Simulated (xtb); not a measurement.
# C3H9GeP (SMILES C=[C](C)[GeH2][PH2]): GFN2-xTB

Aim: a structure relaxation of C3H9GeP. 

The calculation is run with xtb 6.7.1.

4 further runs of the same task are left out: 4 set aside as unsound or not needed.

**1. The structure to begin with**

C3H9GeP has 14 atoms, charge 0, and is taken as a singlet. As SMILES, `C=[C](C)[GeH2][PH2]`. All atoms were displaced at random from a relaxed shape. The run starts from this shape.

Bond lengths: C1–C2 1.243 Å, C2–C3 1.530 Å, C2–Ge4 1.973 Å, Ge4–P5 2.311 Å, C1–H6 1.237 Å, C1–H7 1.000 Å, C3–H8 1.066 Å, C3–H9 1.060 Å, C3–H10 1.083 Å, Ge4–H11 1.473 Å, Ge4–H12 1.539 Å, P5–H13 1.377 Å, P5–H14 1.419 Å. Some angles: C1–C2–C3 121.4°, C1–C2–Ge4 124.5°, C3–C2–Ge4 113.6°, C2–Ge4–P5 113.8°, C2–C1–H6 119.3°, C2–C1–H7 130.9°, C2–C3–H8 108.2°, C2–C3–H9 106.2°, C2–C3–H10 108.5°, C2–Ge4–H11 115.6°.

**2. A geometry optimisation at GFN2-xTB**

input.inp reads:

```
$chrg 0
$spin 0
$end
```

start.xyz reads:

```xyz
14

C      0.69077000     0.76316000     1.49647000
C      0.54841000    -0.03829000     0.55688000
C      0.37626000    -1.53763000     0.80651000
Ge     0.30111000     0.48292000    -1.33009000
P     -1.90984000     0.76942000    -1.93802000
H      0.79403000     1.97095000     1.25073000
H      0.83463000     0.60768000     2.47404000
H     -0.59322000    -1.82318000     0.46759000
H      0.51295000    -1.68253000     1.84772000
H      1.16746000    -2.06540000     0.28872000
H      0.81287000    -0.47265000    -2.32679000
H      1.01300000     1.82343000    -1.58256000
H     -2.30173000     1.57980000    -0.89603000
H     -2.37057000    -0.40029000    -1.27986000
```

Started as:

```sh
$ xtb --input input.inp --opt lax --gfn 2 -- start.xyz > run.log
```

The log of the run:

```text
* xtb version 6.7.1
[...]
          :  # basis functions                  41          :
[...]
          :  # electrons                        30          :
[...]
          :  Hamiltonian                  GFN2-xTB          :
[...]
          :  net charge                          0          :
          :  unpaired electrons                  0          :
[...]
   *** convergence criteria satisfied after 12 iterations ***
[...]
   *** GEOMETRY OPTIMIZATION CONVERGED AFTER 9 ITERATIONS ***
[...]
   *** convergence criteria satisfied after 3 iterations ***
[...]
         ::                     SUMMARY                     ::
         :::::::::::::::::::::::::::::::::::::::::::::::::::::
         :: total energy             -15.415142216426 Eh    ::
         :: gradient norm              0.002093455791 Eh/a0 ::
         :: HOMO-LUMO gap              4.459169472086 eV    ::
         ::.................................................::
         :: SCC energy               -15.612296422062 Eh    ::
         :: -> isotropic ES           -0.000266351668 Eh    ::
         :: -> anisotropic ES          0.003012351211 Eh    ::
         :: -> anisotropic XC          0.009475047564 Eh    ::
         :: -> dispersion             -0.009690985773 Eh    ::
         :: repulsion energy           0.197154205635 Eh    ::
         :: add. restraining           0.000000000000 Eh    ::
         :: total charge               0.000000000000 e     ::
         :::::::::::::::::::::::::::::::::::::::::::::::::::::
[...]
        15        2.0000           -0.3853897             -10.4870 (HOMO)
        16                         -0.2215182              -6.0278 (LUMO)
[...]
     #   Z          covCN         q      C6AA      α(0)
     1   6 C        2.866    -0.091    30.291     9.022
     2   6 C        2.843    -0.031    28.775     8.791
     3   6 C        3.769    -0.100    22.454     6.753
     4  32 Ge       3.740     0.124   169.257    23.354
     5  15 P        2.897    -0.128   166.118    23.159
     6   1 H        0.926     0.036     2.498     2.472
     7   1 H        0.926     0.034     2.528     2.486
     8   1 H        0.924     0.042     2.428     2.437
     9   1 H        0.925     0.040     2.444     2.445
    10   1 H        0.924     0.048     2.348     2.396
    11   1 H        0.935    -0.037     3.794     3.046
    12   1 H        0.935    -0.035     3.751     3.028
    13   1 H        0.977     0.051     2.304     2.372
    14   1 H        0.977     0.049     2.326     2.383
[...]
     #   Z sym  total        # sym  WBO       # sym  WBO       # sym  WBO
 ---------------------------------------------------------------------------
     1   6 C    3.992 --     2 C    1.938     6 H    0.968     7 H    0.967
     2   6 C    3.980 --     1 C    1.938     3 C    1.038     4 Ge   0.837
     3   6 C    3.997 --     2 C    1.038     9 H    0.980    10 H    0.967
                             8 H    0.967
     4  32 Ge   3.641 --     5 P    0.971    12 H    0.841    11 H    0.841
                             2 C    0.837
     5  15 P    3.096 --     4 Ge   0.971    13 H    0.956    14 H    0.955
     6   1 H    0.999 --     1 C    0.968
     7   1 H    0.994 --     1 C    0.967
     8   1 H    0.998 --     3 C    0.967
     9   1 H    0.998 --     3 C    0.980
    10   1 H    0.998 --     3 C    0.967
    11   1 H    0.999 --     4 Ge   0.841
[...]
molecular dipole:
                 x           y           z       tot (Debye)
 q only:       -0.056      -0.191       0.232
   full:       -0.030      -0.320       0.687       1.928
molecular quadrupole (traceless):
[...]
          | TOTAL ENERGY              -15.415142216426 Eh   |
          | GRADIENT NORM               0.002093455791 Eh/α |
          | HOMO-LUMO GAP               4.459169472086 eV   |
           -------------------------------------------------
[...]
```

Standard error:

```text
normal termination of xtb
```

It took 0.48 s on 1 thread of Intel Xeon at 2.50GHz (Skylake/Cascade Lake), shared host.

Step by step:

```
step  energy from the first frame kept (eV)
   0                                 0.0000
   1                                -0.6558
   2                                -0.7398
   3                                -0.7597
   4                                -0.7625
   5                                -0.7673
   6                                -0.7683
   7                                -0.7689
   8                                -0.7689
```

After the run. Bond lengths: C1–C2 1.322 Å, C2–C3 1.494 Å, C2–Ge4 1.978 Å, Ge4–P5 2.305 Å, C1–H6 1.081 Å, C1–H7 1.080 Å, C3–H8 1.091 Å, C3–H9 1.088 Å, C3–H10 1.090 Å, Ge4–H11 1.512 Å, Ge4–H12 1.511 Å, P5–H13 1.388 Å, P5–H14 1.388 Å. Some angles: C1–C2–C3 123.1°, C1–C2–Ge4 120.5°, C3–C2–Ge4 116.4°, C2–Ge4–P5 115.2°, C2–C1–H6 121.4°, C2–C1–H7 122.3°, C2–C3–H8 110.1°, C2–C3–H9 111.6°, C2–C3–H10 109.8°, C2–Ge4–H11 109.0°.

**3. Outcome**

At GFN2-xTB:

| quantity | value |
| --- | --- |
| total energy at the end | -15.41514 Eh |
| dipole moment | 1.93 D |
| HOMO energy | -10.49 eV |
| LUMO energy | -6.03 eV |
| HOMO–LUMO gap | 4.46 eV |
| dispersion energy | -25.44 kJ/mol |
| mean polarisability (D4 model) | 94.1 bohr³ |

At the final geometry: Bond lengths: C1–C2 1.322 Å, C2–C3 1.494 Å, C2–Ge4 1.978 Å, Ge4–P5 2.305 Å, C1–H6 1.081 Å, C1–H7 1.080 Å, C3–H8 1.091 Å, C3–H9 1.088 Å, C3–H10 1.090 Å, Ge4–H11 1.512 Å, Ge4–H12 1.511 Å, P5–H13 1.388 Å, P5–H14 1.388 Å. Some angles: C1–C2–C3 123.1°, C1–C2–Ge4 120.5°, C3–C2–Ge4 116.4°, C2–Ge4–P5 115.2°, C2–C1–H6 121.4°, C2–C1–H7 122.3°, C2–C3–H8 110.1°, C2–C3–H9 111.6°, C2–C3–H10 109.8°, C2–Ge4–H11 109.0°. The optimisation took 9 steps and changed the energy by -0.769 eV. Mulliken charges run from -0.13 on P5 to +0.12 on Ge4.
